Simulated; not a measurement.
# 6 CH3OH in a periodic box: molecular dynamics

The plan is to see how the packed molecules move, order and perhaps react. The start is relaxed first. Runs: 50 steps of 0.5 fs under a Langevin thermostat at 400 K; 60 steps of 0.5 fs under a Nosé-Hoover thermostat at 400 K. The molecules were packed at random to 0.722 g/cm³.

Program: an electronic-structure code. Level of theory: DFT r2SCAN+D3(BJ), plane waves, PAW, scalar-relativistic, no spin polarisation. These are calculated values, not measurements.

## 1. The structure to begin with

The cell holds 36 atoms (C6H24O6): a = 7.619 Å, b = 7.619 Å, c = 7.619 Å, α = 90.00°, β = 90.00°, γ = 90.00°.

Its coordinates follow in the input file.

## 2. Relaxing the start

File input.yaml:

```yaml
accuracy: low
crystal:
  lattice:
    - [7.61856, 0.0, 0.0]
    - [0.0, 7.61856, 0.0]
    - [0.0, 0.0, 7.61856]
  atoms:
    - { symbol: C, position: [0.8865966, 0.0110183, 0.0028096] }
    - { symbol: O, position: [1.0520205, -0.0578099, 0.0555512] }
    - { symbol: H, position: [0.7897202, -0.0896611, 0.0333197] }
    - { symbol: H, position: [1.1400428, 0.0303501, 0.0292744] }
    - { symbol: H, position: [0.8519992, 0.1309654, 0.0744958] }
    - { symbol: H, position: [0.8813085, 0.0382313, -0.1384515] }
    - { symbol: C, position: [0.8911393, 0.1952021, 0.5233128] }
    - { symbol: O, position: [1.0422829, 0.2313312, 0.6269198] }
    - { symbol: H, position: [0.8025314, 0.1199073, 0.6065689] }
    - { symbol: H, position: [1.1227901, 0.2984704, 0.5546599] }
    - { symbol: H, position: [0.8236159, 0.3152723, 0.4815162] }
    - { symbol: H, position: [0.9223078, 0.1165558, 0.4068376] }
    - { symbol: C, position: [0.4886288, 0.5739965, 0.8266184] }
    - { symbol: O, position: [0.487918, 0.4089161, 0.9139802] }
    - { symbol: H, position: [0.3517427, 0.6061013, 0.8004703] }
    - { symbol: H, position: [0.6090622, 0.378226, 0.9383271] }
    - { symbol: H, position: [0.545389, 0.6784752, 0.9077706] }
    - { symbol: H, position: [0.5591926, 0.5691174, 0.7012384] }
    - { symbol: C, position: [0.8281152, 0.6204163, 0.3849049] }
    - { symbol: O, position: [0.6872651, 0.6141264, 0.2624068] }
    - { symbol: H, position: [0.7705088, 0.596044, 0.5135118] }
    - { symbol: H, position: [0.7363099, 0.6356109, 0.1468923] }
    - { symbol: H, position: [0.9272861, 0.5192536, 0.3593226] }
    - { symbol: H, position: [0.8926406, 0.7490773, 0.3873577] }
    - { symbol: C, position: [0.3794023, 0.4572072, 0.3137653] }
    - { symbol: O, position: [0.3677372, 0.2709473, 0.321199] }
    - { symbol: H, position: [0.2449688, 0.5059244, 0.3163154] }
    - { symbol: H, position: [0.4865598, 0.2252621, 0.3190445] }
    - { symbol: H, position: [0.4500415, 0.5120378, 0.4265789] }
    - { symbol: H, position: [0.4423981, 0.5031849, 0.1927661] }
    - { symbol: C, position: [0.0759682, 0.5228094, 0.9380751] }
    - { symbol: O, position: [0.0763594, 0.3360426, 0.9366283] }
    - { symbol: H, position: [-0.0613719, 0.5625873, 0.9408415] }
    - { symbol: H, position: [0.1979207, 0.2982624, 0.9341598] }
    - { symbol: H, position: [0.1415048, 0.5766492, 1.0543912] }
    - { symbol: H, position: [0.1373127, 0.5784536, 0.8203306] }
basis:
  ecutwfc: 500.0
kpoints:
  mp_grid: { grid: [1, 1, 1] }
hamiltonian:
  xc: r2scan
  dispersion: d3bj
scf:
  occupations: { method: fermi_dirac, width: 0.02 }
  lower_state_search: "off"
relax:
  f_tol: 0.3
  max_steps: 15
  adjacent_minimum: "off"
```

Command:

```console
$ dft run input.yaml --threads 1 --pin off --max-ram 3072MiB --backend cpu --events-out ev --progress --plain --runs-dir out
```

Standard output (excerpt; [...] marks lines left out):

```text
Warning: the engine holds no damping parameters fitted to this dispersion correction and functional, so the run takes those fitted to r2scan beside the three-body term, which d3bj leaves out (hamiltonian.dispersion, under Limitations)
settings of this run that can trade accuracy for cost: accuracy: low. Do not mix this run's numbers with those of runs without the same settings; the input reference describes each key
Warning: RAYON_NUM_THREADS=1 ignored (pool sized by the plan → 1); use --threads N
[...]
Pseudopotentials: kind: paw
Pseudopotential: C, paw, valence charge 4, recommended cutoff 500 eV (meta_gga), C.paw
Pseudopotential: O, paw, valence charge 6, recommended cutoff 500 eV (meta_gga), O.paw
Pseudopotential: H, paw, valence charge 1, recommended cutoff 500 eV (meta_gga), H.paw
Functional definition: r2SCAN
[...]
Bands: 78, of which v1, the nominal top of the filled ones, is band 42 counted from 1 (41 counted from 0)
Symmetry: 1 space group operations
Space group: P1 (ITA 1), of the structure as read, at distance tolerance 7.6e-5 Å
k-points: 1
[...]
SCF iter   1: F=-5303.511445 eV  HF=-5304.336505 eV  |F-HF|=8.25e-1  |Δ(HF+E_count)|=         —  Δρ=7.09e-3  dr2=2.73e-1  dr2_τ=2.10e0  ethr=1.77e-3  ⟨swp⟩=6.0  Hψ=370  notcnv=0  defer=8
[...]
relax step   1: F+E_penalty+E_count = -5303.64107387 eV  Δ(F+E_penalty+E_count) = +0.000e0 eV  max|allowed force component| = 1.018e0 eV/Å  Δτ_max = 0.0000 Å  (7 SCF iters, dr2 threshold 1.00e-4 eV, accepted)
[...]
relax step   5: F+E_penalty+E_count = -5304.76098965 eV  Δ(F+E_penalty+E_count) = -1.459e-1 eV  max|allowed force component| = 1.035e0 eV/Å  Δτ_max = 0.1946 Å  (9 SCF iters, accepted)
[...]
relax step   6: F+E_penalty+E_count = -5304.88654763 eV  Δ(F+E_penalty+E_count) = -1.256e-1 eV  max|allowed force component| = 6.474e-1 eV/Å  Δτ_max = 0.2000 Å  (7 SCF iters, dr2 threshold 1.00e-4 eV, accepted)
```

## 3. The log goes on: start relaxed

The log, continued (excerpt; [...] marks lines left out):

```text
[...]
relax step   7: F+E_penalty+E_count = -5305.00351032 eV  Δ(F+E_penalty+E_count) = -1.170e-1 eV  max|allowed force component| = 4.073e-1 eV/Å  Δτ_max = 0.1912 Å  (7 SCF iters, dr2 threshold 1.00e-4 eV, accepted)
[...]
relax step  12: F+E_penalty+E_count = -5305.34385787 eV  Δ(F+E_penalty+E_count) = -3.822e-2 eV  max|allowed force component| = 2.359e-1 eV/Å  Δτ_max = 0.1950 Å  (9 SCF iters, accepted)
[...]
    - { symbol: H, position: [0.29244168014032734, 0.30015707375702055, 0.9932340049200553] }
    - { symbol: H, position: [0.13327509651197142, 0.5541328184973987, 1.0201022282598518] }
    - { symbol: H, position: [0.054134985702809585, 0.4327649704930228, 0.834935064793022] }
settings of this run that can trade accuracy for cost: accuracy: low. Do not mix this run's numbers with those of runs without the same settings; the input reference describes each key
```

Run time: 4.5 min. Hardware: 1 thread of Arm Neoverse V2, shared host; peak memory 0.83 GiB.

The steps of the relaxation:

```tsv
step	energy from step 1 (eV/cell)	largest force component (eV/Å)
1	0.0000	1.0181
2	-0.5004	0.8538
3	-0.7449	1.2902
4	-0.9740	0.5781
5	-1.1199	1.0354
6	-1.2455	0.6474
7	-1.3624	0.4073
8	-1.4562	0.2502
9	-1.5366	0.3432
10	-1.6069	0.3147
11	-1.6646	0.2574
12	-1.7028	0.2359
13	-1.7302	0.2303
```

Step 1 is the start.

The atom that moved most is H28, by 1.65 Å.

## 4. Run 1

50 steps of 0.5 fs under a Langevin thermostat at 400 K, from the relaxed start.

File input.yaml:

```yaml
accuracy: low
crystal:
  lattice:
    - [7.61856, 0.0, 0.0]
    - [0.0, 7.61856, 0.0]
    - [0.0, 0.0, 7.61856]
  atoms:
    - { symbol: C, position: [0.81639063, 0.06049222, -0.0464907] }
    - { symbol: O, position: [0.96904918, -0.026002, 0.01739914] }
    - { symbol: H, position: [0.72279652, -0.03999021, -0.08704732] }
    - { symbol: H, position: [1.05828496, 0.06488765, 0.03147589] }
    - { symbol: H, position: [0.75413875, 0.13896709, 0.05737766] }
    - { symbol: H, position: [0.84765183, 0.14466489, -0.15856854] }
    - { symbol: C, position: [0.87285863, 0.17999263, 0.44316072] }
    - { symbol: O, position: [0.97830879, 0.26885242, 0.56761334] }
    - { symbol: H, position: [0.77530633, 0.10144963, 0.51365368] }
    - { symbol: H, position: [1.099612, 0.27033802, 0.52781386] }
    - { symbol: H, position: [0.80313784, 0.27304535, 0.35815231] }
    - { symbol: H, position: [0.94902516, 0.09177133, 0.35946113] }
    - { symbol: C, position: [0.50628578, 0.55807444, 0.83652568] }
    - { symbol: O, position: [0.51744364, 0.39218996, 0.9239205] }
    - { symbol: H, position: [0.38256618, 0.55867504, 0.76494383] }
    - { symbol: H, position: [0.62221633, 0.39461428, 0.99490796] }
    - { symbol: H, position: [0.50816889, 0.66646696, 0.93048665] }
    - { symbol: H, position: [0.61480621, 0.5741348, 0.74387585] }
    - { symbol: C, position: [0.87345511, 0.65257339, 0.34334238] }
    - { symbol: O, position: [0.78777821, 0.70021569, 0.18490017] }
    - { symbol: H, position: [0.77477229, 0.60734961, 0.43655451] }
    - { symbol: H, position: [0.86407295, 0.78347481, 0.12549073] }
    - { symbol: H, position: [0.9669496, 0.54522251, 0.32348265] }
    - { symbol: H, position: [0.94317899, 0.76334648, 0.40211902] }
    - { symbol: C, position: [0.38650413, 0.45375461, 0.37430862] }
    - { symbol: O, position: [0.33635035, 0.30441805, 0.47771362] }
    - { symbol: H, position: [0.2654573, 0.51400094, 0.32785344] }
    - { symbol: H, position: [0.43972321, 0.25296812, 0.52898421] }
    - { symbol: H, position: [0.45914628, 0.54980592, 0.45276746] }
    - { symbol: H, position: [0.46496224, 0.41530556, 0.25945343] }
    - { symbol: C, position: [0.07250416, 0.431015, 0.97735363] }
    - { symbol: O, position: [0.17233192, 0.28265528, 1.0324409] }
    - { symbol: H, position: [-0.05587038, 0.42277708, 1.04001351] }
    - { symbol: H, position: [0.29244168, 0.30015707, 0.993234] }
    - { symbol: H, position: [0.1332751, 0.55413282, 1.02010223] }
    - { symbol: H, position: [0.05413499, 0.43276497, 0.83493506] }
basis:
  ecutwfc: 500.0
kpoints:
  mp_grid: { grid: [1, 1, 1] }
hamiltonian:
  xc: r2scan
  dispersion: d3bj
scf:
  occupations: { method: fermi_dirac, width: 0.02 }
  lower_state_search: "off"
md:
  timestep: 0.5
  n_steps: 50
  ensemble: nvt_langevin
  temperature: 400.0
  initial_velocities: maxwell_boltzmann
  seed: 345174
  friction: 0.02
```

Command:

```console
$ dft run input.yaml --threads 1 --pin off --max-ram 3072MiB --backend cpu --events-out ev --progress --plain --runs-dir out
```

Standard output (excerpt; [...] marks lines left out):

```text
Warning: md: disabling space-group detection — thermal motion breaks the input geometry's symmetry, so no spatial operation reduces the k-mesh or symmetrises the density; time reversal is kept, so that k and −k are solved as one point where they differ and the mesh holds both, and exact [...]
Warning: the engine holds no damping parameters fitted to this dispersion correction and functional, so the run takes those fitted to r2scan beside the three-body term, which d3bj leaves out (hamiltonian.dispersion, under Limitations)
settings of this run that can trade accuracy for cost: accuracy: low. Do not mix this run's numbers with those of runs without the same settings; the input reference describes each key
[...]
Warning: RAYON_NUM_THREADS=1 ignored (pool sized by the plan → 1); use --threads N
[...]
Crystal: 36 atoms, lattice volume = 442.200 Å³
Basis set: ecut = 500 eV, 11075 PW (Γ), exchange–correlation on 180×180×180 points (27 copies of the dense FFT grid, shifted against one another)
Bands: 78, of which v1, the nominal top of the filled ones, is band 42 counted from 1 (41 counted from 0)
[... 1 set-up line as earlier in the session ...]
k-points: 1
[...]
SCF iter   1: F=-5305.299164 eV  HF=-5306.036243 eV  |F-HF|=7.37e-1  |Δ(HF+E_count)|=         —  Δρ=5.97e-3  dr2=1.63e-1  dr2_τ=2.07e0  ethr=1.77e-3  ⟨swp⟩=6.0  Hψ=372  notcnv=0  defer=11
[...]
md step     0: t =     0.00 fs  T =   388.9 K  F+E_penalty+E_count = -5305.37124232 eV  E_kin = 1.809640 eV  (9 SCF iters)
[...]
SCF iter   5: F=-5305.323316 eV  HF=-5305.323313 eV  |F-HF|=3.02e-6  |Δ(HF+E_count)|=   3.82e-4  Δρ=2.34e-5  dr2=2.29e-6  dr2_τ=1.92e-7  ethr=2.62e-8  ⟨swp⟩=2.0  Hψ=88  notcnv=0
```

## 5. The log goes on: dynamics from the start

Output, continued (excerpt; [...] marks lines left out):

```text
SCF iter   6: F=-5305.323317 eV  HF=-5305.323317 eV  |F-HF|=1.43e-7  |Δ(HF+E_count)|=   3.42e-6  Δρ=5.70e-6  dr2=1.28e-7  dr2_τ=1.45e-8  ethr=2.73e-9  ⟨swp⟩=2.0  Hψ=90  notcnv=0
[...]
SCF iter   8: F=-5305.323317 eV  HF=-5305.323317 eV  |F-HF|=9.39e-10  |Δ(HF+E_count)|=   3.55e-9  Δρ=6.38e-7  dr2=1.45e-9  dr2_τ=1.93e-10  ethr=4.29e-11  ⟨swp⟩=5.0  Hψ=204  notcnv=0
[...]
  atom   6  H      0.15085886     0.23690162    -0.38769640
  atom   7  C      0.30534106    -1.00283170    -1.64772592
  atom   8  O     -0.54688749     0.51924284     1.15986619
[...]
--- MD trajectory: 50 steps, t = 0.0 → 25.0 fs ---
  final state: T = 238.7 K   F+E_penalty+E_count = -5304.29224608 eV   E_kin = 1.110719 eV
settings of this run that can trade accuracy for cost: accuracy: low. Do not mix this run's numbers with those of runs without the same settings; the input reference describes each key
```

Wall time 12 min (1 thread of Arm Neoverse V2, shared host); peak memory 0.84 GiB.

## 6. The trajectory

The trajectory, every 4 steps (energies from step 0); msd is the mean square displacement from the start, the centre of mass held:

```tsv
time (fs)	T (K)	potential energy change (meV/atom)	msd H (Å²)	msd O (Å²)	msd C (Å²)
0.0	389	0.0	0.000	0.000	0.000
2.0	288	14.9	0.004	0.000	0.000
4.0	231	23.4	0.010	0.001	0.001
6.0	200	27.2	0.016	0.002	0.002
8.0	191	33.3	0.020	0.003	0.003
10.0	309	21.9	0.022	0.004	0.003
12.0	319	17.2	0.028	0.005	0.004
14.0	267	25.0	0.038	0.007	0.005
16.0	291	22.8	0.047	0.008	0.006
18.0	279	24.3	0.055	0.010	0.008
20.0	298	24.6	0.062	0.012	0.010
22.0	340	17.2	0.068	0.015	0.012
24.0	261	28.2	0.078	0.019	0.014
25.0	239	30.0	0.083	0.020	0.015
```

time (fs), T (K) and a bar:
```
      0.0        389 ##############################
      1.0        358 #########################
      2.0        288 ###############
      3.5        238 ########
      4.5        225 #####
      5.5        214 ####
      6.5        193 #
      7.5        188 
      8.5        203 ##
     10.0        309 ##################
     11.0        343 #######################
     12.0        319 ####################
     13.0        299 #################
     14.0        267 ############
     15.0        281 ##############
     16.5        310 ##################
     17.5        297 ################
     18.5        249 #########
     19.5        273 #############
     20.5        311 ##################
     21.5        340 #######################
     23.0        315 ###################
     24.0        261 ###########
     25.0        239 ########
```

Pair distribution over the second half of the run:

```tsv
r (Å)	g H–H	g C–H	g O–H
0.68	0.00	0.00	0.00
0.84	0.00	0.00	2.08
1.00	0.00	9.45	7.72
1.16	0.00	13.49	0.00
1.32	0.00	0.00	0.00
1.48	0.00	0.00	0.00
1.64	0.85	0.00	0.45
1.80	3.46	0.51	1.05
1.96	0.24	1.75	2.20
2.12	0.77	0.18	4.39
2.28	1.18	0.01	0.16
2.44	1.20	0.17	0.25
2.60	1.76	0.27	0.69
2.76	1.62	0.74	0.60
2.92	1.01	1.07	0.75
3.08	0.50	1.22	0.78
3.24	0.54	0.95	0.83
3.40	0.71	1.32	1.65
3.56	0.79	0.91	1.01
3.72	1.09	0.89	0.76
```

First peaks of g(r) (not always the tallest), and, where a minimum follows, the mean number of second-named atoms round a first-named one up to the next minimum:

```tsv
pair	peak (Å)	height	minimum (Å)	neighbours
H–H	1.80	3.5	1.96	1.5
C–H	1.08	20.3	1.32	3.0
O–H	1.00	7.7	1.16	1.0
```

## 7. Frames from the trajectory

Extended XYZ, with forces in eV/Å:

```xyz
36
Lattice="7.619 0.000 0.000 0.000 7.619 0.000 0.000 0.000 7.619" Properties=species:S:1:pos:R:3:forces:R:3 pbc="T T T" time_fs=8.5 T=203 dE=1.1625
C     6.223    0.481   -0.322   -0.630    0.017   -1.537
O     7.331   -0.188    0.188    1.741    0.535   -0.485
H     5.476   -0.226   -0.712    0.175    0.129    0.230
H     8.039    0.502    0.032   -0.171   -0.928    0.769
H     5.810    1.064    0.456   -0.987    0.776    0.914
H     6.509    1.159   -1.143   -0.100   -0.241    0.099
C     6.676    1.345    3.354   -1.438    3.421    1.777
O     7.484    2.057    4.334   -0.126   -0.284   -1.100
H     5.959    0.861    3.984   -0.465   -0.951   -0.034
H     8.353    2.213    3.922   -0.052   -0.097    0.357
H     6.069    2.082    2.738    0.768   -0.639    0.366
H     7.228    0.736    2.735    1.159   -1.530   -1.234
C     3.844    4.271    6.364    1.498   -2.501   -2.866
O     3.881    3.014    7.052   -0.294   -0.149    0.144
H     2.934    4.137    5.780   -0.159    0.844    0.180
H     4.690    2.840    7.531    0.438    0.458    0.029
H     3.934    5.121    6.959   -0.249    1.291    1.259
H     4.695    4.311    5.572   -1.106   -0.016    1.225
C     6.675    4.967    2.582   -0.015   -0.076   -0.847
O     6.040    5.354    1.406   -1.273    0.407   -1.045
H     6.030    4.459    3.268   -0.659    0.033    0.365
H     6.537    6.081    0.974    0.044   -0.472    0.453
H     7.429    4.289    2.318    1.348   -1.384   -0.062
H     7.169    5.787    3.000    0.577    1.335    1.244
C     2.916    3.387    2.878    1.757    1.185    0.915
O     2.536    2.268    3.661    0.347    0.439   -0.191
H     2.102    3.791    2.360   -1.484    0.364   -0.407
H     3.324    2.039    4.159   -0.129   -0.313    0.248
H     3.420    4.222    3.457   -0.793   -0.837   -0.133
H     3.641    3.178    2.117    0.496   -0.715   -0.526
C     0.569    3.351    7.428   -0.057   -1.722    0.133
O     1.337    2.154    7.873   -0.875    0.684   -0.612
H    -0.379    3.218    7.939   -0.269   -0.077   -0.149
H     2.250    2.137    7.534   -0.241    0.716   -0.116
H     0.939    4.269    7.851    0.713    0.406   -0.144
H     0.369    3.393    6.330    0.509   -0.105    0.780
36
Lattice="7.619 0.000 0.000 0.000 7.619 0.000 0.000 0.000 7.619" Properties=species:S:1:pos:R:3:forces:R:3 pbc="T T T" time_fs=16.5 T=310 dE=0.7812
C     6.169    0.511   -0.313   -0.012    0.580    1.037
O     7.299   -0.167    0.246    1.088    0.678   -0.482
H     5.373   -0.167   -0.592    0.327   -0.647   -0.376
H     8.138    0.399    0.138   -1.858   -0.530    0.247
H     5.649    1.119    0.459    0.531    0.067   -0.115
H     6.473    1.140   -1.138   -0.024    0.110   -0.347
C     6.686    1.354    3.405    0.653   -1.197   -0.674
O     7.503    2.067    4.327   -1.511   -0.471    0.277
H     6.012    0.608    3.886    0.077    1.108    0.306
H     8.343    2.301    3.930    0.595   -0.275   -0.254
H     6.151    2.023    2.718   -0.173   -0.095    0.312
H     7.256    0.644    2.757    0.152    0.777    0.247
C     3.838    4.232    6.324    0.151    0.796    1.667
O     3.818    3.015    7.074   -0.601   -0.152   -0.829
H     2.898    4.390    5.837   -0.395   -0.481   -0.733
H     4.700    2.900    7.403    0.610   -0.212    0.428
H     3.870    5.054    7.049    0.332    0.137   -0.096
H     4.717    4.295    5.702    0.044   -0.020   -0.567
C     6.729    4.961    2.556   -0.762   -0.959    0.166
O     6.034    5.386    1.402    0.972    1.097   -0.397
H     5.957    4.418    3.140    0.873    0.021    0.032
H     6.639    6.113    1.085   -0.910   -0.557   -0.428
H     7.572    4.282    2.258   -0.563    0.508    0.669
H     7.066    5.821    3.145    0.242   -0.246    0.008
C     2.897    3.356    2.872    0.899   -1.033    0.685
O     2.506    2.229    3.666   -0.744    0.124   -0.292
H     2.063    3.630    2.282   -0.609    0.263   -0.672
H     3.145    2.162    4.360    0.417   -0.274    0.688
H     3.193    4.157    3.535    0.179    0.480   -0.115
H     3.727    2.998    2.269    0.118    0.594   -0.417
C     0.571    3.336    7.461    0.404    0.057   -0.775
O     1.325    2.177    7.842   -0.305    0.318   -0.090
H    -0.457    3.241    7.811    0.241    0.119    0.311
H     2.206    2.292    7.443    0.018   -0.018    0.282
H     1.037    4.296    7.758   -0.256   -0.452    0.539
H     0.529    3.412    6.375   -0.202   -0.214   -0.246
36
Lattice="7.619 0.000 0.000 0.000 7.619 0.000 0.000 0.000 7.619" Properties=species:S:1:pos:R:3:forces:R:3 pbc="T T T" time_fs=25.0 T=239 dE=1.0790
C     6.108    0.555   -0.302    0.359   -0.192    1.147
O     7.248   -0.109    0.308    0.726    1.327   -0.470
H     5.436   -0.269   -0.602    0.007    0.663    0.294
H     8.043    0.520    0.337   -1.465   -0.666   -0.204
H     5.633    1.276    0.442    0.307   -1.043   -0.760
H     6.413    1.103   -1.178    0.151    0.237   -0.388
C     6.727    1.342    3.432    0.305   -1.003   -1.648
O     7.495    2.083    4.310   -0.547    0.519    1.160
H     6.010    0.697    3.964    0.558   -0.214   -0.043
H     8.384    2.150    3.962    0.734    0.041   -0.108
H     6.078    1.986    2.826    0.117    0.139   -0.271
H     7.423    0.762    2.711   -1.457    0.497    1.083
C     3.806    4.250    6.356   -1.762    1.532    1.883
O     3.749    2.996    7.069   -1.280    0.694   -1.129
H     2.877    4.432    5.755    0.660   -0.384    0.853
H     4.605    2.944    7.443    1.261   -0.498    0.856
H     3.970    5.119    7.109   -0.396   -1.316   -1.262
H     4.611    4.209    5.707    1.692    0.135   -1.424
C     6.766    4.957    2.545    0.633    1.799    1.160
O     6.043    5.451    1.409    0.262   -0.859    0.022
H     6.137    4.328    3.190   -0.209    0.269   -0.543
H     6.537    6.129    0.866    0.207   -0.711    1.281
H     7.695    4.367    2.410   -0.472    0.179   -0.768
H     7.109    5.826    3.213   -0.507   -0.964   -0.828
C     2.907    3.313    2.871    0.205   -0.570   -1.452
O     2.463    2.194    3.684    0.701    0.842   -0.746
H     2.139    3.491    2.114   -0.015   -0.237    0.277
H     2.964    2.231    4.501    0.136   -0.159    0.227
H     3.008    4.223    3.430    0.182    0.393    0.534
H     3.846    3.151    2.250   -0.845   -0.237    1.143
C     0.584    3.310    7.450   -1.561    1.318    1.861
O     1.293    2.182    7.807    0.675   -1.201    0.357
H    -0.456    3.284    7.881    0.883   -0.215   -0.457
H     2.166    2.323    7.397    0.165   -0.405    0.461
H     1.019    4.227    7.914   -0.086   -0.290   -0.538
H     0.532    3.354    6.403   -0.323    0.578   -1.560
```

On run 1: Against a set 400 K the second half averages 291 K with a spread of 29 K (in equilibrium 36 atoms would scatter by about 54 K, over a far longer run); 23 meV/atom has gone into potential energy, and a thermostat that acts over some 50 fs has not made it up in 25 fs. Over the second half H atoms stand 0.2 Å (root mean square) from where they began, and the farthest move is 0.6 Å.

(Part 1 of 2 ends here.)
